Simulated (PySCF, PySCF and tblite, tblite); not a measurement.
# C10H10Se2: telling isomers apart by computed NMR, part 2 of 4

PySCF and tblite. Atoms count from 0. Earlier steps stand in the parts before.

### Step 6. GFN2-xTB relaxation, isomer B, conformer 1

The job: settings as JSON, then the geometry in Å.

```
{"job": {"xc": "GFN2-xTB", "basis": "xTB", "kind": "relax"}, "charge": 0, "multiplicity": 1}
C     -3.330600     0.882300     0.049800
C     -3.275300     2.145800     0.572300
Se    -1.459200     2.677300     0.668900
C     -1.033800     0.973100    -0.112000
C     -2.188400     0.287600    -0.290800
C     -2.169900    -1.113300    -0.902200
C      0.457800     0.313400    -0.509300
Se     1.268200    -0.259900    -2.167300
C      2.754500    -0.705800    -1.155400
C      2.538800    -0.419800     0.169000
C      3.623100    -0.695500     1.189700
C      1.341600     0.105100     0.491800
H     -4.335300     0.393600    -0.069100
H     -4.099600     2.747200     0.906900
H     -3.024100    -1.683800    -0.505000
H     -2.217400    -1.095800    -1.972200
H     -1.241100    -1.617300    -0.545000
H      3.649100    -1.132800    -1.586700
H      3.516000    -1.727500     1.525400
H      3.537900     0.035000     2.016200
H      4.587600    -0.463000     0.677300
H      1.089800     0.373400     1.546800
```

The program printed:

```text
step      E/eV     max force
  0    -891.66020    5.084
  1    -892.29309    2.095
  2    -892.49108    1.116
  3    -892.61869    0.945
  4    -892.68305    0.825
  5    -892.81644    0.648
  6    -892.86951    0.572
  7    -892.91819    0.494
  8    -892.95976    0.514
  9    -892.99055    0.407
 10    -893.00795    0.238
 11    -893.01904    0.286
 12    -893.02621    0.218
 13    -893.03102    0.154
 14    -893.03363    0.099
 15    -893.03532    0.093
 16    -893.03674    0.095
 17    -893.03783    0.069
 18    -893.03884    0.065
 19    -893.04013    0.099
 20    -893.04200    0.134
 21    -893.04424    0.139
 22    -893.04615    0.093
 23    -893.04746    0.076
 24    -893.04854    0.103
 25    -893.04976    0.106
 26    -893.05095    0.092
 27    -893.05186    0.079
 28    -893.05264    0.078
 29    -893.05361    0.080
 30    -893.05494    0.110
 31    -893.05645    0.105
 32    -893.05783    0.100
 33    -893.05906    0.103
 34    -893.06052    0.098
 35    -893.06252    0.134
 36    -893.06480    0.108
 37    -893.06686    0.103
 38    -893.06874    0.108
 39    -893.07069    0.113
 40    -893.07273    0.120
 41    -893.07466    0.080
 42    -893.07635    0.098
 43    -893.07794    0.100
 44    -893.07959    0.120
 45    -893.08115    0.104
 46    -893.08252    0.097
 47    -893.08399    0.097
 48    -893.08580    0.115
 49    -893.08781    0.158
 50    -893.08977    0.149
 51    -893.09172    0.117
 52    -893.09404    0.117
 53    -893.09582    0.104
 54    -893.09800    0.091
 55    -893.09955    0.103
 56    -893.10094    0.098
 57    -893.10225    0.100
 58    -893.10358    0.086
 59    -893.10502    0.085
 60    -893.10694    0.112
 61    -893.10917    0.117
 62    -893.11122    0.119
 63    -893.11320    0.113
 64    -893.11489    0.093
 65    -893.11651    0.114
 66    -893.11802    0.109
 67    -893.11927    0.117
 68    -893.12056    0.084
 69    -893.12202    0.090
 70    -893.12405    0.124
 71    -893.12905    0.170
 72    -893.13390    0.198
 73    -893.13757    0.195
 74    -893.13913    0.246
 75    -893.14462    0.137
 76    -893.14815    0.101
 77    -893.15259    0.087
 78    -893.15511    0.084
 79    -893.15719    0.090
 80    -893.15891    0.138
 81    -893.16027    0.085
 82    -893.16209    0.118
 83    -893.16361    0.114
 84    -893.16541    0.088
 85    -893.16647    0.072
 86    -893.16826    0.087
 87    -893.16999    0.094
 88    -893.17222    0.103
 89    -893.17453    0.104
 90    -893.17698    0.088
 91    -893.17927    0.107
 92    -893.18141    0.119
 93    -893.18340    0.104
 94    -893.18536    0.105
 95    -893.18726    0.092
 96    -893.18899    0.093
 97    -893.19038    0.087
 98    -893.19169    0.075
 99    -893.19300    0.075
100    -893.19450    0.089
101    -893.19582    0.084
102    -893.19705    0.093
103    -893.19826    0.110
104    -893.19979    0.107
105    -893.20194    0.114
106    -893.20432    0.097
107    -893.20616    0.108
108    -893.20785    0.092
109    -893.20942    0.077
110    -893.21079    0.068
111    -893.21190    0.069
112    -893.21278    0.068
113    -893.21338    0.055
114    -893.21392    0.062
115    -893.21448    0.055
116    -893.21510    0.055
117    -893.21579    0.049
118    -893.21650    0.057
119    -893.21715    0.056
120    -893.21775    0.065
121    -893.21844    0.062
122    -893.21930    0.069
123    -893.22030    0.069
124    -893.22106    0.053
125    -893.22156    0.040
126    -893.22191    0.043
127    -893.22234    0.039
128    -893.22234    0.039
129    -893.22249    0.031
130    -893.22266    0.026
131    -893.22276    0.028
132    -893.22287    0.031
133    -893.22296    0.025
134    -893.22305    0.021
135    -893.22312    0.017
136    -893.22317    0.012
137    -893.22320    0.012
138    -893.22322    0.014
139    -893.22323    0.011
140    -893.22325    0.011
141    -893.22328    0.013
142    -893.22330    0.012
143    -893.22332    0.012
144    -893.22335    0.011
145    -893.22337    0.010
146    -893.22340    0.010
147    -893.22342    0.012
148    -893.22343    0.011
149    -893.22345    0.006
150    -893.22346    0.007
151    -893.22347    0.009
152    -893.22348    0.010
153    -893.22349    0.006
154    -893.22350    0.007
155    -893.22350    0.007
156    -893.22351    0.011
157    -893.22353    0.011
158    -893.22354    0.008
159    -893.22355    0.007
160    -893.22356    0.007
161    -893.22357    0.009
162    -893.22358    0.007
163    -893.22359    0.008
164    -893.22360    0.009
165    -893.22361    0.011
166    -893.22362    0.011
167    -893.22364    0.009
168    -893.22365    0.009
169    -893.22366    0.008
170    -893.22366    0.008
171    -893.22367    0.008
172    -893.22368    0.007
173    -893.22369    0.006
174    -893.22370    0.006
175    -893.22371    0.006
176    -893.22371    0.006
177    -893.22372    0.007
178    -893.22373    0.007
179    -893.22374    0.007
180    -893.22376    0.010
181    -893.22378    0.011
182    -893.22380    0.010
183    -893.22383    0.009
184    -893.22385    0.011
185    -893.22387    0.012
186    -893.22389    0.012
187    -893.22391    0.011
188    -893.22393    0.011
189    -893.22394    0.009
190    -893.22396    0.009
191    -893.22397    0.007
192    -893.22398    0.007
193    -893.22399    0.007
194    -893.22399    0.006
195    -893.22400    0.007
196    -893.22401    0.005
197    -893.22401    0.005
198    -893.22402    0.005
199    -893.22403    0.007
200    -893.22404    0.009
201    -893.22405    0.008
202    -893.22406    0.008
203    -893.22407    0.007
204    -893.22408    0.007
205    -893.22409    0.005
206    -893.22409    0.004
```

The energy fell by 1.564 eV, and the atoms moved 0.92 Å (root mean square).

### Step 7. Shieldings, isomer B, conformer 1: PBE0/6-31G*

The job: settings as JSON, then the geometry in Å.

```
{"job": {"xc": "PBE0", "basis": "6-31G*", "kind": "nmr", "pop": false}, "charge": 0, "multiplicity": 1}
C     -3.337205     0.892244     0.022350
C     -3.076208     1.776450     1.015699
Se    -1.290163     1.774800     1.500788
C     -1.036859     0.442086     0.179340
C     -2.225950     0.148492    -0.450712
C     -2.364433    -0.859901    -1.540028
C      0.270603    -0.099363    -0.030913
Se     0.705643    -1.425353    -1.303224
C      2.450104    -1.302374    -0.700779
C      2.600988    -0.389819     0.298312
C      3.902590    -0.091269     0.968055
C      1.400273     0.263844     0.657455
H     -4.324107     0.756179    -0.388849
H     -3.780654     2.426530     1.501498
H     -3.395867    -0.911028    -1.879191
H     -1.729184    -0.601211    -2.391560
H     -2.061724    -1.851286    -1.192023
H      3.224198    -1.911975    -1.130674
H      3.833524    -0.303336     2.034515
H      4.153245     0.962487     0.851033
H      4.702941    -0.691449     0.542768
H      1.367836     1.014638     1.435291
```

The program printed:

```text
coarse grid: 91184 points
cycle   1  E = -5188.4730262819  dE =  4.912e-01  |g| = 5.085e-01  |ddm| = 5.159e+00
cycle   2  E = -5188.4402571528  dE =  3.277e-02  |g| = 6.047e-01  |ddm| = 1.248e+00
cycle   3  E = -5188.5339071636  dE = -9.365e-02  |g| = 1.141e-01  |ddm| = 8.853e-01
cycle   4  E = -5188.5375616431  dE = -3.654e-03  |g| = 3.750e-02  |ddm| = 1.914e-01
cycle   5  E = -5188.5378436028  dE = -2.820e-04  |g| = 1.688e-02  |ddm| = 4.964e-02
cycle   6  E = -5188.5379178876  dE = -7.428e-05  |g| = 6.591e-03  |ddm| = 2.598e-02
cycle   7  E = -5188.5379283710  dE = -1.048e-05  |g| = 1.982e-03  |ddm| = 8.513e-03
cycle   8  E = -5188.5379293978  dE = -1.027e-06  |g| = 3.292e-04  |ddm| = 2.319e-03
final grid: 191952 points
cycle   9  E = -5188.5381077307  dE = -1.981e-08  |g| = 5.792e-04  |ddm| = 2.716e-03
cycle  10  E = -5188.5381074082  dE =  3.225e-07  |g| = 1.201e-03  |ddm| = 2.022e-03
cycle  11  E = -5188.5381078228  dE = -4.147e-07  |g| = 1.153e-04  |ddm| = 1.413e-03
cycle  12  E = -5188.5381078260  dE = -3.197e-09  |g| = 2.598e-05  |ddm| = 1.336e-04
cycle  13  E = -5188.5381078262  dE = -1.764e-10  |g| = 8.025e-06  |ddm| = 3.339e-05
converged SCF energy = -5188.5381078262

GIAO shielding tensors (ppm)
atom      isotropic    diamagn.    paramagn.     s11        s22        s33       span
  0 C       69.316     256.764    -187.449      1.547     71.309    135.092    133.545
  1 C       69.966     262.644    -192.677    -14.902     70.406    154.394    169.296
  2 Se    1383.978    3002.720   -1618.743   1118.704   1424.546   1608.684    489.979
  3 C       52.450     260.210    -207.760     -0.670     36.616    121.405    122.075
  4 C       67.496     251.956    -184.459      9.902     41.658    150.928    141.027
  5 C      176.871     256.662     -79.791    168.946    171.821    189.846     20.899
  6 C       50.595     261.502    -210.906    -10.253     32.390    129.649    139.903
  7 Se    1414.938    3003.563   -1588.625   1203.365   1476.987   1564.461    361.096
  8 C       69.553     265.013    -195.461    -11.510     80.718    139.450    150.960
  9 C       64.469     250.766    -186.297     -5.961     46.067    153.300    159.261
 10 C      177.394     249.803     -72.409    166.258    168.099    197.827     31.569
 11 C       75.429     262.482    -187.053     17.200     74.878    134.210    117.011
 12 H       25.677      28.175      -2.498     21.615     26.655     28.762      7.147
 13 H       25.300      26.953      -1.653     21.970     24.975     28.957      6.987
 14 H       29.915      30.526      -0.611     23.442     30.010     36.294     12.851
 15 H       30.162      32.828      -2.666     24.715     31.595     34.176      9.461
 16 H       30.166      32.805      -2.638     24.763     31.507     34.230      9.467
 17 H       25.478      29.858      -4.380     21.709     25.583     29.142      7.433
 18 H       29.976      28.808       1.168     25.133     28.884     35.913     10.780
 19 H       29.977      28.829       1.148     25.077     28.956     35.897     10.820
 20 H       30.323      27.530       2.793     24.836     30.362     35.772     10.935
 21 H       25.152      34.911      -9.759     18.250     25.337     31.868     13.618
```

Run time: 78 s. Hardware: 1 thread of Arm Neoverse V1, shared host; peak memory 1.5 GiB.

Key values: HOMO -5.49 eV, LUMO -1.12 eV; dipole 0.10 D.

### Step 8. Averages, isomer B: properties at PBE0/6-31G*

The job: settings as JSON, then the geometry in Å.

```
{"job": {"study": "conf", "smiles": "Cc1c[se]c(-c2[se]ccc2C)c1", "search": {"seed": 8770, "n_embed": 200, "ff_keep": 30, "window": 2.5, "nmax": 7, "temps": [250, 298.15, 350], "t_ref": 298.15, "order": 0.0005}, "level": {"nmr": {"xc": "PBE0", "basis": "6-31G*"}}, "kind": "conf"}, "charge": 0, "multiplicity": 1}
C     -3.337205     0.892244     0.022350
C     -3.076208     1.776450     1.015699
Se    -1.290163     1.774800     1.500788
C     -1.036859     0.442086     0.179340
C     -2.225950     0.148492    -0.450712
C     -2.364433    -0.859901    -1.540028
C      0.270603    -0.099363    -0.030913
Se     0.705643    -1.425353    -1.303224
C      2.450104    -1.302374    -0.700779
C      2.600988    -0.389819     0.298312
C      3.902590    -0.091269     0.968055
C      1.400273     0.263844     0.657455
H     -4.324107     0.756179    -0.388849
H     -3.780654     2.426530     1.501498
H     -3.395867    -0.911028    -1.879191
H     -1.729184    -0.601211    -2.391560
H     -2.061724    -1.851286    -1.192023
H      3.224198    -1.911975    -1.130674
H      3.833524    -0.303336     2.034515
H      4.153245     0.962487     0.851033
H      4.702941    -0.691449     0.542768
H      1.367836     1.014638     1.435291
```

The program printed:

```text
conformer  sym    E(xTB)   E(DFT)   G(298.15 K)  weight  dipole/D
    1     Cs      0.000    0.000    0.000   1.0000    0.103

mean shielding (ppm) by class
class atoms           250 K   298.15 K      350 K
  0 C  0             69.316     69.316     69.316
  1 C  1             69.966     69.966     69.966
  2 Se 2           1383.978   1383.978   1383.978
  3 C  3              52.45      52.45      52.45
  4 C  4             67.496     67.496     67.496
  5 C  5            176.871    176.871    176.871
  6 C  6             50.596     50.596     50.596
  7 Se 7           1414.938   1414.938   1414.938
  8 C  8             69.553     69.553     69.553
  9 C  9             64.469     64.469     64.469
 10 C  10           177.394    177.394    177.394
 11 C  11            75.429     75.429     75.429
 12 H  12            25.677     25.677     25.677
 13 H  13              25.3       25.3       25.3
 14 H  14,15,16      30.081     30.081     30.081
 15 H  17            25.478     25.478     25.478
 16 H  18,19,20      30.092     30.092     30.092
 17 H  21            25.152     25.152     25.152
```

The search (ETKDG and KDG, none, GFN2-xTB) embedded 200 structures, kept 31 distinct ones after the force field and 3 after xTB; 1 was carried on (window 2.5 kcal/mol at the search's own energies). Energies: PBE0/6-31G* with D3(BJ).

The conformers at 298 K:

| no. | group | mirror pair | ΔE xTB | ΔE DFT | ΔG | weight (%) | μ (D) | Se2–C3–C6–Se7 (°) | A, B, C (GHz) |
| --- | --- | --- | --- | --- | --- | --- | --- | --- | --- |
| 1 | Cs | no | 0.00 | 0.00 | 0.00 | 100.0 | 0.10 | -180 | 0.88, 0.37, 0.26 |

Energies in kcal/mol. ΔG holds xTB vibrations and rotation, symmetry numbers and mirror pairs.

Shifts against references run at the same level (1H TMS 32.41, 13C TMS 196.4, 77Se Me2Se 1912 ppm of shielding), by class of atoms, at 298 K:

```csv
atoms,environment,average
C6,substituted aromatic carbon,145.8
C3,substituted aromatic carbon,143.9
C9,substituted aromatic carbon,131.9
C4,substituted aromatic carbon,128.9
C0,aromatic CH,127.1
C8,aromatic CH next to the ring selenium,126.8
C1,aromatic CH next to the ring selenium,126.4
C11,aromatic CH,121.0
C5,methyl carbon on an aromatic ring,19.5
C10,methyl carbon on an aromatic ring,19.0
H21,hydrogen on an aromatic CH,7.26
H13,hydrogen on an aromatic CH next to the ring selenium,7.11
H17,hydrogen on an aromatic CH next to the ring selenium,6.93
H12,hydrogen on an aromatic CH,6.73
"H14, H15, H16",hydrogen on a methyl carbon on an aromatic ring,2.33
"H18, H19, H20",hydrogen on a methyl carbon on an aromatic ring,2.32
Se2,"selenium bonded to 2 C, in a 5-membered ring",528
Se7,"selenium bonded to 2 C, in a 5-membered ring",497
```

Effective distances for nuclear Overhauser effects, ⟨r⁻⁶⟩^(−1/6) over all pairs of two classes (Å): H12···H13 2.58; H12···H14 2.82; H17···H18 2.95; H18···H21 3.01.

[end of part 2 of 4]
